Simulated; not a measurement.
# Mn3B: a trial structure relaxed, part 2 of 2

Where does Mn3B go from the start given, A15 type (Pm-3n, No. 223)?

DFT PBE, scalar-relativistic, plane waves, PAW. The steps go on from the part before.

## 4. Full relaxation

Contents of input.yaml:

```yaml
crystal:
  lattice:
    - [4.2199366361, 0.0, 0.0]
    - [0.0, 4.2199366361, 0.0]
    - [0.0, 0.0, 4.2199366361]
  atoms:
    - { symbol: Mn, position: [0.0, 0.5, 0.25], spin: 0.28 }
    - { symbol: Mn, position: [0.0, 0.5, 0.75], spin: 0.28 }
    - { symbol: Mn, position: [0.25, 0.0, 0.5], spin: 0.28 }
    - { symbol: Mn, position: [0.75, 0.0, 0.5], spin: 0.28 }
    - { symbol: Mn, position: [0.5, 0.75, 0.0], spin: 0.28 }
    - { symbol: Mn, position: [0.5, 0.25, 0.0], spin: 0.28 }
    - { symbol: B, position: [0.0, 0.0, 0.0] }
    - { symbol: B, position: [0.5, 0.5, 0.5] }
basis:
  ecutwfc: 420
kpoints:
  mp_grid: { grid: [10, 10, 10] }
hamiltonian:
  xc: pbe
scf:
  occupations: { method: gaussian, width: 0.1 }
output:
  forces: true
  stress: true
  eigenvalues: true
  populations: true
  write_density: true
  write_potential: true
  elf: true
  volumetric_format: npy
magnetization:
  spin_polarized: true
relax:
  adjacent_minimum: "off"
  f_tol: 0.01
  max_steps: 80
  cell: { stress_tol: 0.05 }
```

The run is started by

```sh
dft run input.yaml --threads 1 --pin off --max-ram 2560MiB --backend cpu --events-out ev --progress --plain --runs-dir out
```

Output, shortened:

```text
Warning: RAYON_NUM_THREADS=1 ignored (pool sized by the plan → 1); use --threads N
[...]
Pseudopotentials: kind: paw
Pseudopotential: Mn, paw, valence charge 15, recommended cutoff 420 eV (normal), Mn.paw
Pseudopotential: B, paw, valence charge 3, recommended cutoff 420 eV (normal), B.paw
Functional definition: PBE
[...]
Crystal: 8 atoms, lattice volume = 75.148 Å³
Basis set: ecut = 420 eV, 1419 PW (Γ), exchange–correlation on 60×60×60 points (8 copies of the dense FFT grid, shifted against one another)
Bands: 59, of which v1, the nominal top of the filled ones, is band 48 counted from 1 (47 counted from 0)
Symmetry: 48 space group operations
Space group: Pm-3n (ITA 223), of the structure as read, at distance tolerance 4.2e-5 Å
Magnetic group: BNS 223.104 (UNI 1606), of the structure as read, at distance tolerance 4.2e-5 Å
k-points: 56 of 1000
[...]
Starting moments: Σ|m| = 1.68 μB on 6 of 8 sites
[...]
WARN: the starting moments were not kept: the SCF closed with an absolute magnetisation of 1.0e-4 μB, where they sum to 1.68 μB in size (6 sites). That is at most 0.1 of that sum. Measured as dr2_m measures the in/out step, that magnetisation stands 2.8e-9 eV from none, at or under the [...]
  cell:  # Å, volume = 75.1732 Å³
    - [4.220407641419838, 4.012354050806741e-36, 0.0]
    - [0.0, 4.220407641419838, -4.012354050806741e-36]
    - [-4.012354050806741e-36, -4.012354050806741e-36, 4.220407641419838]
  atoms:
    - { symbol: Mn, position: [6.477386825500473e-36, 0.5, 0.25] }
    - { symbol: Mn, position: [5.05117321254624e-36, 0.5, 0.7500000000000001] }
    - { symbol: Mn, position: [0.25, 2.3175971210506285e-36, 0.5] }
    - { symbol: Mn, position: [0.7500000000000001, -1.0042920857886054e-35, 0.5] }
    - { symbol: Mn, position: [0.5, 0.7500000000000001, -2.5998685652811535e-36] }
    - { symbol: Mn, position: [0.5, 0.25, 3.580390424187189e-36] }
    - { symbol: B, position: [-8.735558379344677e-36, -1.0102346425092485e-36, 1.4410700047558392e-36] }
    - { symbol: B, position: [0.5, 0.5, 0.5] }
--- Löwdin populations: 8 sites ---
  site symbol       q [e]    m [muB]
     0     Mn     14.5647    -0.0000
     1     Mn     14.5647    -0.0000
     2     Mn     14.5647    -0.0000
     3     Mn     14.5647    -0.0000
     4     Mn     14.5647    -0.0000
     5     Mn     14.5647    -0.0000
     6      B      3.9631     0.0000
     7      B      3.9631     0.0000
  spilling = 0.007143 (of n_electrons = 96.000000)
```

Run time: 2 min. Hardware: 1 thread of Intel Xeon Platinum 8488C (Sapphire Rapids), shared host; peak memory 0.68 GiB.

Step by step:

| step | E - E(step 1) (eV/cell) | largest force component (eV/Å) | pressure (GPa) | volume (Å³) |
| --- | --- | --- | --- | --- |
| 1 | 0.0000 | 0.0000 | 0.14 | 75.15 |
| 2 | 0.0000 | 0.0000 | 0.04 | 75.17 |
| 3 | 0.0000 | 0.0000 | 0.04 | 75.17 |

Step 1 is the start. Step 3 repeats the geometry before it on a plane-wave basis chosen anew for that cell, so its energy need not be comparable with the rows above.

|  | before | after | change |
| --- | --- | --- | --- |
| a (Å) | 4.220 | 4.220 | 0.0 % |
| b (Å) | 4.220 | 4.220 | 0.0 % |
| c (Å) | 4.220 | 4.220 | 0.0 % |
| volume (Å³/atom) | 9.39 | 9.40 | 0.0 % |
| shortest distance (Å) | 2.110 | 2.110 | 0.0 % |
| space group (0.01 Å) | Pm-3n | Pm-3n | same |

Forces and stress were held to the start's 48 operations: a distortion of lower symmetry was not tested.

By site:

| atom | Löwdin electrons |
| --- | --- |
| Mn1 | 14.56 |
| Mn2 | 14.56 |
| Mn3 | 14.56 |
| Mn4 | 14.56 |
| Mn5 | 14.56 |
| Mn6 | 14.56 |
| B7 | 3.96 |
| B8 | 3.96 |

The Löwdin counts miss 0.69 of the 96 electrons, which the atomic orbitals do not span, so they are no charges.

Density in a lattice plane of the grid's cell (edges 4.22 and 4.22 Å, at 0.000 of the third edge), which holds Mn and B.

Ten even steps from '0' (0.22 e/Å³) to '9' (26.86 e/Å³):
```
000000000000000000000000
000000000000000000000000
000000000000000000000000
000000000000000000000000
000000000000000000000000
000000000000000000000000
000001110000000001110000
000013331000000013331000
000146764100000146764100
000258985200000258985200
000146764100000146764100
000013331000000013331000
000001110000000001110000
000000000000000000000000
000000000000000000000000
000000000000000000000000
000000000000000000000000
000000000000000000000000
000000000000000000000000
000000000000000000000000
```
Columns run along the first of these edges and rows up along the second, over one cell in 24 and 20 even steps from the bottom left corner. Atoms in the plane (fractional): Mn at (0.25, 0.50), Mn at (0.75, 0.50), B at (1.00, 0.00).

ELF in the same plane.

Ten even steps from ' ' (0.01) to '@' (0.90):
```
    ::++**##**==----::::::::::----==**##**++::  
::--++**##**++====----::::::----====++**##**++--
**********++++====--------------====++++********
####**++====------==============------====++**##
**++==--::::::::::----======----::::::::::--==++
==--::....::::::::::::--==--::::::::::::....::--
--::::::--==++==--::::::--::::::--==++==--::::::
::::::==**######++==::::::::::==++######**==::::
::::==**##@@@@@@##**==::::::==**##@@@@@@##**==::
::--==**%%@@@@@@%%**==--::--==**%%@@@@@@%%**==--
::::==**##@@@@@@##**==::::::==**##@@@@@@##**==::
::::::==**######++==::::::::::==++######**==::::
--::::::--==++==--::::::--::::::--==++==--::::::
==--::....::::::::::::--==--::::::::::::....::--
**++==--::::::::::----======----::::::::::--==++
####**++====------==============------====++**##
**********++++====--------------====++++********
::--++**##**++====----::::::----====++**##**++--
    ::++**##**==----::::::::::----==**##**++::  
    ..==**##**==----::::::::::----==**##**==..  
```
Columns run along the first of these edges and rows up along the second, over one cell in 24 and 20 even steps from the bottom left corner. Atoms in the plane (fractional): Mn at (0.25, 0.50), Mn at (0.75, 0.50), B at (1.00, 0.00).

Both are smooth fields of the valence electrons: close to the nuclei they are not physical.

Maxima of ELF outside the ion cores: 0.67 in the shell around B, 0.8 Å from B.

## 5. Changing settings: occupations.method tetrahedron_uncorrected, width left out

Contents of input.yaml:

```yaml
crystal:
  lattice:
    - [4.2204076414, 0.0, 0.0]
    - [0.0, 4.2204076414, 0.0]
    - [0.0, 0.0, 4.2204076414]
  atoms:
    - { symbol: Mn, position: [0.0, 0.5, 0.25], spin: 0.28 }
    - { symbol: Mn, position: [0.0, 0.5, 0.75], spin: 0.28 }
    - { symbol: Mn, position: [0.25, 0.0, 0.5], spin: 0.28 }
    - { symbol: Mn, position: [0.75, 0.0, 0.5], spin: 0.28 }
    - { symbol: Mn, position: [0.5, 0.75, 0.0], spin: 0.28 }
    - { symbol: Mn, position: [0.5, 0.25, 0.0], spin: 0.28 }
    - { symbol: B, position: [0.0, 0.0, 0.0] }
    - { symbol: B, position: [0.5, 0.5, 0.5] }
basis:
  ecutwfc: 420
kpoints:
  mp_grid: { grid: [10, 10, 10] }
hamiltonian:
  xc: pbe
scf:
  occupations: { method: tetrahedron_uncorrected }
output:
  forces: true
  eigenvalues: true
  stress: true
magnetization:
  spin_polarized: true
```

The run is started by

```sh
dft run input.yaml --threads 1 --pin off --max-ram 2560MiB --backend cpu --events-out ev --progress --plain --runs-dir out
```

Output, shortened:

```text
Warning: RAYON_NUM_THREADS=1 ignored (pool sized by the plan → 1); use --threads N
[...]
Pseudopotentials: kind: paw
Pseudopotential: Mn, paw, valence charge 15, recommended cutoff 420 eV (normal), Mn.paw
Pseudopotential: B, paw, valence charge 3, recommended cutoff 420 eV (normal), B.paw
Functional definition: PBE
[...]
Crystal: 8 atoms, lattice volume = 75.173 Å³
Basis set: ecut = 420 eV, 1419 PW (Γ), exchange–correlation on 60×60×60 points (8 copies of the dense FFT grid, shifted against one another)
Bands: 59, of which v1, the nominal top of the filled ones, is band 48 counted from 1 (47 counted from 0)
Symmetry: 48 space group operations
Space group: Pm-3n (ITA 223), of the structure as read, at distance tolerance 4.2e-5 Å
Magnetic group: BNS 223.104 (UNI 1606), of the structure as read, at distance tolerance 4.2e-5 Å
k-points: 56 of 1000
[...]
Starting moments: Σ|m| = 1.68 μB on 6 of 8 sites
[...]
WARN: the starting moments were not kept: the SCF closed with an absolute magnetisation of 9.6e-5 μB, where they sum to 1.68 μB in size (6 sites). That is at most 0.1 of that sum. Measured as dr2_m measures the in/out step, that magnetisation stands 2.3e-9 eV from none, at or under the [...]
SCF converged after 22 iterations
Magnetization: 0.0001 μB (48.0000 up, 48.0000 down)
Absolute magnetization: 0.0001 μB (∫|ρ↑−ρ↓|, with the PAW one-centre terms)
Spin contamination: 0.0000 ħ² per cell (⟨S²⟩ above its minimum at these occupations)
[...]
Free energy (F): -23705.165661 eV
[...]
E sigma→0 (E₀):  -23705.165661 eV
Entropy (-TS):   -0.001277 eV (-0.160 meV/atom)
Fermi energy:    20.087826 eV
[...]
--- Forces (eV/Å), atoms counted from 1 ---
  atom   1  Mn    -0.00000000    -0.00000000     0.00000000
  atom   2  Mn    -0.00000000    -0.00000000     0.00000000
  atom   3  Mn     0.00000000     0.00000000     0.00000000
  atom   4  Mn     0.00000000    -0.00000000     0.00000000
  atom   5  Mn    -0.00000000    -0.00000000    -0.00000000
  atom   6  Mn     0.00000000    -0.00000000    -0.00000000
  atom   7  B      0.00000000     0.00000000     0.00000000
  atom   8  B     -0.00000000     0.00000000     0.00000000
[...]
--- Stress (GPa, compression-positive) ---
        0.132270      -0.000000       0.000000
       -0.000000       0.132270       0.000000
        0.000000       0.000000       0.132270
  P = ⅓ Tr σ = 0.1323 GPa (1.323 kbar)
--- Band table (eV; the first three rows and the last of 112) ---
[...]
```

It took 65 s on 1 thread of Intel Xeon Platinum 8488C (Sapphire Rapids), shared host; peak memory 0.66 GiB.

| run | ending | energy change | pressure (GPa) | gap (eV) | force (eV/Å) | cycles | time |
| --- | --- | --- | --- | --- | --- | --- | --- |
| step 4 | converged | 0 | 0.0 | 0.00 | 0.00 | - | 2 min |
| variant | converged | +6.5 meV/atom (σ→0) | 0.1 | 0.00 | 0.00 | 22 | 65 s |

Changing the smearing moves the energy by +6.5 meV/atom (σ→0 values).

## 6. Results

What follows sums up all 2 parts. Changes of volume or cell count from the first structure of part 1.

Formation energies count from the elements, computed with the same settings in runs not shown here.

```
                          quantity                                                                      value
                              cell  a = 4.220 Å, b = 4.220 Å, c = 4.220 Å, α = 90.00°, β = 90.00°, γ = 90.00°
                       space group                                                            Pm-3n (No. 223)
                            volume                                                               9.40 Å³/atom
                   gap on the mesh                                                               none (metal)
formation energy from the elements                                                             -0.029 eV/atom
```

**Reading.** The space group stayed Pm-3n, and from the first guess the volume went from 11.80 to 9.40 Å³/atom. With -0.03 eV/atom it lies under the elements, which doesn't yet make it stable against other compounds of them.
